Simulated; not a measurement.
# Alloy of MgO and CdO (12 of 32 Mg sites exchanged), 64 atoms

Aim: relax the alloy cell and compare the gap by PBEsol, HSE06 and r²SCAN.

Method: density functional theory, PAW datasets, plane waves.

### Step 1. The system as built

64 atoms (32 O, 12 Cd, 20 Mg); a = 8.791 Å, b = 8.791 Å, c = 8.791 Å, α = 90.00°, β = 90.00°, γ = 90.00°. All atoms were shaken off their sites by about 0.02 Å along each axis.

Steps to follow: (2) PBEsol cell relaxation at the single k point (½, ½, ½), on 7 threads of Arm Neoverse-V2; (3) HSE06 single point at the Γ point alone, on 7 threads of Arm Neoverse-V2; (4) r²SCAN single point at the Γ point alone, on 7 threads of Arm Neoverse-V2.

### Step 2. PBEsol relaxation of the cell and the positions

Contents of in.yaml:

```yaml
crystal:
  lattice:
    - [8.790697, 0.000000, 0.000000]
    - [0.000000, 8.790697, 0.000000]
    - [0.000000, 0.000000, 8.790697]
  atoms:
    - { symbol: O, position: [0.247536, 0.998437, 0.000290] }
    - { symbol: O, position: [0.249213, 0.998277, 0.500011] }
    - { symbol: O, position: [0.254676, 0.497708, 0.001798] }
    - { symbol: O, position: [0.246082, 0.502084, 0.500872] }
    - { symbol: O, position: [0.748716, 0.998718, 0.995794] }
    - { symbol: O, position: [0.750479, 0.001503, 0.501797] }
    - { symbol: O, position: [0.748464, 0.501037, 0.999495] }
    - { symbol: O, position: [0.751421, 0.498642, 0.500793] }
    - { symbol: O, position: [0.995995, 0.251089, 0.000225] }
    - { symbol: O, position: [0.995802, 0.251365, 0.495804] }
    - { symbol: O, position: [0.998813, 0.751230, 0.002059] }
    - { symbol: O, position: [0.997938, 0.748514, 0.501162] }
    - { symbol: O, position: [0.501420, 0.250432, 0.993681] }
    - { symbol: O, position: [0.499741, 0.248628, 0.500459] }
    - { symbol: O, position: [0.502872, 0.751113, 0.004614] }
    - { symbol: O, position: [0.499556, 0.748180, 0.499418] }
    - { symbol: O, position: [0.000977, 0.997969, 0.245807] }
    - { symbol: O, position: [0.006376, 0.003229, 0.750783] }
    - { symbol: O, position: [0.002663, 0.504053, 0.246924] }
    - { symbol: O, position: [0.002700, 0.499184, 0.746781] }
    - { symbol: O, position: [0.499529, 0.999251, 0.247964] }
    - { symbol: O, position: [0.504978, 0.001241, 0.749344] }
    - { symbol: O, position: [0.497636, 0.501558, 0.247333] }
    - { symbol: O, position: [0.498073, 0.500835, 0.754490] }
    - { symbol: O, position: [0.247917, 0.247109, 0.252867] }
    - { symbol: O, position: [0.248903, 0.247936, 0.746807] }
    - { symbol: O, position: [0.249909, 0.748885, 0.251188] }
    - { symbol: O, position: [0.253611, 0.750352, 0.751499] }
    - { symbol: O, position: [0.752108, 0.248374, 0.254390] }
    - { symbol: O, position: [0.745126, 0.248245, 0.749367] }
    - { symbol: O, position: [0.747801, 0.749577, 0.248018] }
    - { symbol: O, position: [0.752928, 0.749615, 0.753576] }
    - { symbol: Cd, position: [0.996905, 0.002502, 0.999584] }
    - { symbol: Cd, position: [0.003748, 0.499678, 0.002160] }
    - { symbol: Cd, position: [0.000046, 0.502237, 0.498947] }
    - { symbol: Cd, position: [0.497247, 0.003219, 0.001001] }
    - { symbol: Cd, position: [0.497435, 0.498244, 0.500535] }
    - { symbol: Cd, position: [0.754992, 0.752874, 0.000047] }
    - { symbol: Cd, position: [0.247941, 0.998857, 0.249965] }
    - { symbol: Cd, position: [0.749940, 0.498488, 0.247325] }
    - { symbol: Cd, position: [0.005273, 0.747270, 0.250787] }
    - { symbol: Cd, position: [0.499264, 0.246821, 0.247579] }
    - { symbol: Cd, position: [0.498998, 0.750373, 0.251746] }
    - { symbol: Cd, position: [0.502717, 0.751389, 0.747925] }
    - { symbol: Mg, position: [0.997059, 0.001702, 0.494161] }
    - { symbol: Mg, position: [0.499464, 0.999055, 0.495306] }
    - { symbol: Mg, position: [0.498897, 0.499410, 0.000804] }
    - { symbol: Mg, position: [0.246678, 0.249206, 0.996768] }
    - { symbol: Mg, position: [0.246482, 0.250802, 0.497660] }
    - { symbol: Mg, position: [0.252228, 0.747208, 0.001710] }
    - { symbol: Mg, position: [0.247264, 0.752299, 0.497250] }
    - { symbol: Mg, position: [0.752424, 0.248199, 0.999544] }
    - { symbol: Mg, position: [0.750352, 0.248715, 0.502785] }
    - { symbol: Mg, position: [0.749659, 0.748881, 0.502824] }
    - { symbol: Mg, position: [0.251007, 0.000110, 0.749636] }
    - { symbol: Mg, position: [0.250025, 0.500083, 0.251946] }
    - { symbol: Mg, position: [0.251448, 0.502582, 0.748206] }
    - { symbol: Mg, position: [0.745950, 0.999940, 0.251282] }
    - { symbol: Mg, position: [0.749993, 0.998882, 0.749728] }
    - { symbol: Mg, position: [0.750900, 0.502597, 0.745068] }
    - { symbol: Mg, position: [0.003464, 0.250068, 0.252109] }
    - { symbol: Mg, position: [0.000913, 0.248468, 0.752539] }
    - { symbol: Mg, position: [0.002108, 0.748389, 0.749063] }
    - { symbol: Mg, position: [0.499610, 0.250830, 0.747396] }
kpoints:
  mp_grid: { grid: [1, 1, 1], shift: [0.5, 0.5, 0.5] }
hamiltonian:
  xc: pbesol
scf:
  occupations: { method: fermi_dirac, width: 0.01 }
relax:
  f_tol: 0.03
  max_steps: 80
  escape_saddle: false
  adjacent_minimum: "off"
  cell: { fix: [shape] }
output:
  forces: true
  eigenvalues: true
  populations: true
```

Only the run's report was kept, not its log:

```
                           item             value
                    plane waves             13613
                       k points                 1
                          bands               380
                      electrons               632
SCF iterations of the last step                 6
               free energy (eV)      -154445.8225
        E at zero smearing (eV)      -154445.8225
              Fermi energy (eV)            11.659
           largest force (eV/Å)  0.002 on atom 27
                 pressure (GPa)              0.02
```

Wall time 36 s (7 threads of Arm Neoverse-V2, shared host); peak memory 1.7 GiB.

Recorded steps of the relaxation (solves on a freshly chosen basis count as rows, and their energies jump a little):

```
accepted step  energy change (eV)  largest force component (eV/Å)  SCF cycles  pressure (GPa)
            1               0.000                           2.166           8            7.36
            2              -3.900                           0.730           6           -0.58
            3              -4.654                           0.225           6           -0.41
            4              -4.699                           0.016           6            0.02
            5              -4.789                           0.016           7            0.18
            6              -4.787                           0.002           6            0.01
            7              -4.787                           0.002           6            0.02
```

Largest shifts, less the median shift:

```
atom  shift (Å)      dx      dy      dz
 O17      0.253  -0.107   0.142   0.180
 O15      0.221  -0.157  -0.140  -0.069
 O21      0.219   0.144   0.031   0.162
 O11      0.213   0.135  -0.004  -0.165
  O7      0.213  -0.128  -0.118  -0.123
 O31      0.210   0.052   0.133   0.153
 O12      0.194   0.043   0.165   0.092
 O19      0.184   0.077  -0.166   0.016
```

|  | before | after | change |
| --- | --- | --- | --- |
| a (Å) | 8.791 | 8.862 | +0.81 % |
| b (Å) | 8.791 | 8.862 | +0.81 % |
| c (Å) | 8.791 | 8.862 | +0.81 % |
| volume (Å³/atom) | 10.614 | 10.873 | +2.44 % |

Bond lengths by pair after relaxation (within a distance cut, which drops stretched bonds):

```
pair  count  mean (Å)  spread (Å)  least   most
Cd–O     72     2.291       0.062  2.180  2.388
Mg–O    120     2.173       0.070  2.067  2.356
```

At the single k point (½, ½, ½) the filled levels end at 9.932 eV and the empty ones begin at 13.386 eV, a spacing of 3.45 eV.

### Step 3. HSE06 on the final geometry

Contents of in.yaml:

```yaml
crystal:
  lattice:
    - [8.861584, 0.000000, 0.000000]
    - [0.000000, 8.861584, 0.000000]
    - [0.000000, 0.000000, 8.861584]
  atoms:
    - { symbol: O, position: [0.252393, 0.999532, 0.984882] }
    - { symbol: O, position: [0.251072, 0.000421, 0.511831] }
    - { symbol: O, position: [0.260089, 0.496893, 0.993506] }
    - { symbol: O, position: [0.251659, 0.499889, 0.503126] }
    - { symbol: O, position: [0.748290, 0.012902, 0.995876] }
    - { symbol: O, position: [0.750865, 0.002959, 0.505244] }
    - { symbol: O, position: [0.734071, 0.486971, 0.986188] }
    - { symbol: O, position: [0.747598, 0.499524, 0.512819] }
    - { symbol: O, position: [0.000876, 0.248861, 0.995374] }
    - { symbol: O, position: [0.001410, 0.237912, 0.503656] }
    - { symbol: O, position: [0.014083, 0.750082, 0.984035] }
    - { symbol: O, position: [0.002783, 0.766420, 0.512127] }
    - { symbol: O, position: [0.496663, 0.258808, 0.985795] }
    - { symbol: O, position: [0.498974, 0.238187, 0.512314] }
    - { symbol: O, position: [0.485166, 0.734612, 0.997423] }
    - { symbol: O, position: [0.498133, 0.766510, 0.501722] }
    - { symbol: O, position: [0.988971, 0.013251, 0.266712] }
    - { symbol: O, position: [0.999568, 0.004098, 0.738362] }
    - { symbol: O, position: [0.011317, 0.484568, 0.249303] }
    - { symbol: O, position: [0.999267, 0.495164, 0.748783] }
    - { symbol: O, position: [0.515839, 0.002004, 0.266761] }
    - { symbol: O, position: [0.502931, 0.013045, 0.738670] }
    - { symbol: O, position: [0.486289, 0.497150, 0.233192] }
    - { symbol: O, position: [0.498586, 0.485976, 0.758561] }
    - { symbol: O, position: [0.236568, 0.259465, 0.248846] }
    - { symbol: O, position: [0.245600, 0.250825, 0.748686] }
    - { symbol: O, position: [0.246860, 0.735376, 0.250637] }
    - { symbol: O, position: [0.237583, 0.746674, 0.747050] }
    - { symbol: O, position: [0.763975, 0.240677, 0.253596] }
    - { symbol: O, position: [0.754468, 0.249046, 0.747868] }
    - { symbol: O, position: [0.753700, 0.763885, 0.265887] }
    - { symbol: O, position: [0.764857, 0.752457, 0.738882] }
    - { symbol: Cd, position: [0.000179, 0.000997, 0.000116] }
    - { symbol: Cd, position: [0.999942, 0.497979, 0.997627] }
    - { symbol: Cd, position: [0.000393, 0.500988, 0.500528] }
    - { symbol: Cd, position: [0.500169, 0.001098, 0.998091] }
    - { symbol: Cd, position: [0.498876, 0.499160, 0.500478] }
    - { symbol: Cd, position: [0.749502, 0.749488, 0.996865] }
    - { symbol: Cd, position: [0.249847, 0.000611, 0.252387] }
    - { symbol: Cd, position: [0.748852, 0.497263, 0.249079] }
    - { symbol: Cd, position: [0.001358, 0.751841, 0.252259] }
    - { symbol: Cd, position: [0.499862, 0.249321, 0.249266] }
    - { symbol: Cd, position: [0.499155, 0.749742, 0.250489] }
    - { symbol: Cd, position: [0.500036, 0.749619, 0.748515] }
    - { symbol: Mg, position: [0.999905, 0.003213, 0.504896] }
    - { symbol: Mg, position: [0.501693, 0.003461, 0.505575] }
    - { symbol: Mg, position: [0.494984, 0.493719, 0.993117] }
    - { symbol: Mg, position: [0.248877, 0.254213, 0.992539] }
    - { symbol: Mg, position: [0.247374, 0.247567, 0.505497] }
    - { symbol: Mg, position: [0.249727, 0.742202, 0.990752] }
    - { symbol: Mg, position: [0.247738, 0.753268, 0.506364] }
    - { symbol: Mg, position: [0.750375, 0.249521, 0.992677] }
    - { symbol: Mg, position: [0.753268, 0.244042, 0.505738] }
    - { symbol: Mg, position: [0.753577, 0.760329, 0.505657] }
    - { symbol: Mg, position: [0.247182, 0.003534, 0.746405] }
    - { symbol: Mg, position: [0.249370, 0.496217, 0.245774] }
    - { symbol: Mg, position: [0.248885, 0.496167, 0.749757] }
    - { symbol: Mg, position: [0.753039, 0.005853, 0.261661] }
    - { symbol: Mg, position: [0.753322, 0.006104, 0.744405] }
    - { symbol: Mg, position: [0.750201, 0.493422, 0.748970] }
    - { symbol: Mg, position: [0.000547, 0.247526, 0.254342] }
    - { symbol: Mg, position: [0.000553, 0.247631, 0.746967] }
    - { symbol: Mg, position: [0.001989, 0.754174, 0.745546] }
    - { symbol: Mg, position: [0.499111, 0.249336, 0.748744] }
kpoints:
  mp_grid: { grid: [1, 1, 1] }
hamiltonian:
  xc: hse06
scf:
  occupations: { method: fermi_dirac, width: 0.01 }
output:
  forces: true
  eigenvalues: true
  populations: true
  eigenstates: { kpoints: [[0, 0, 0]], e_range: [-6.0, 6.0], localisation: true }
```

The log of this run was not kept. Its report gave:

```
                   item             value
            plane waves             13613
               k points                 1
                  bands               380
              electrons               632
         SCF iterations                17
   outer exchange loops                 2
       free energy (eV)      -155779.4583
E at zero smearing (eV)      -155779.4583
      Fermi energy (eV)            11.056
   largest force (eV/Å)  0.168 on atom 58
```

It took 4.4 min on 7 threads of Arm Neoverse-V2, shared host; peak memory 5 GiB.

Spacing of the frontier levels at the Γ point alone: 2.53 eV (9.791 to 12.320 eV).

The states next to the gap (eigenstates.tsv), from the top filled level:

```
level (eV)  spin  filling  atoms sharing it  main element  its share  largest atom
     -0.59  both     2.00              14.5             O       0.81    O18 (0.14)
     -0.44  both     2.00              17.7             O       0.79     O3 (0.13)
     -0.40  both     2.00              12.4             O       0.78    O27 (0.17)
     -0.28  both     2.00              11.6             O       0.79    O16 (0.15)
      0.00  both     2.00              13.7             O       0.77    O20 (0.14)
      2.53  both     0.00              53.0             O       0.50             –
```

The largest force by HSE06 is 0.17 eV/Å, on Mg58: the geometry is not this level's minimum.

### Step 4. r²SCAN on the same atoms

Changes to in.yaml since step 3:

```diff
@@ -73,3 +73,3 @@
 hamiltonian:
-  xc: hse06
+  xc: r2scan
 scf:
```

Only the run's report was kept, not its log:

```
                   item             value
            plane waves             17773
               k points                 1
                  bands               380
              electrons               632
         SCF iterations                 9
       free energy (eV)      -156000.6777
E at zero smearing (eV)      -156000.6777
      Fermi energy (eV)            11.376
   largest force (eV/Å)  0.116 on atom 58
```

It took 25 s on 7 threads of Arm Neoverse-V2, shared host; peak memory 3 GiB.

Top filled level 10.545 eV, lowest empty level 12.207 eV: 1.66 eV apart at the Γ point alone.

Frontier states and how far they spread:

```
level (eV)  spin  filling  atoms sharing it  main element  its share  largest atom
     -0.55  both     2.00              14.6             O       0.80    O18 (0.14)
     -0.41  both     2.00              17.3             O       0.78     O3 (0.13)
     -0.37  both     2.00              12.4             O       0.77    O27 (0.17)
     -0.26  both     2.00              11.8             O       0.78    O16 (0.14)
      0.00  both     2.00              14.0             O       0.76    O20 (0.13)
      1.66  both     0.00              52.4             O       0.50             –
```

The largest force by r²SCAN is 0.12 eV/Å, on Mg58: the geometry is not this level's minimum.

### Step 5. What came out

| level | time | k points | top filled to lowest empty (eV) |
| --- | --- | --- | --- |
| PBEsol, relaxation | 36 s (7 CPU threads) | (½, ½, ½) | 3.45 |
| HSE06 | 4.4 min (7 CPU threads) | Γ | 2.53 |
| r²SCAN | 25 s (7 CPU threads) | Γ | 1.66 |

```
     quantity                                                                      value
   relaxation                                           7 recorded steps, 4.79 eV gained
largest shift                                                               0.25 Å (O17)
 relaxed cell  a = 8.862 Å, b = 8.862 Å, c = 8.862 Å, α = 90.00°, β = 90.00°, γ = 90.00°
   mean bonds                                                   Cd–O 2.291, Mg–O 2.173 Å
```

**In words.** The relaxation lowers the energy by 4.79 eV; the largest shift is 0.25 Å (O17), while the volume changes by +2.4 %. The mean lengths of the listed bonds run from Mg–O 2.17 Å to Cd–O 2.29 Å. At the same k points, r²SCAN gives a spacing 0.87 eV smaller than the 2.53 eV of HSE06. Rows on different k points differ by sampling as well as by level. The HSE06 single point took about 11 times as long as the r²SCAN one on the same kind of device. With one k point the spacing samples only the states that fold onto it, so it can exceed the gap over the zone.
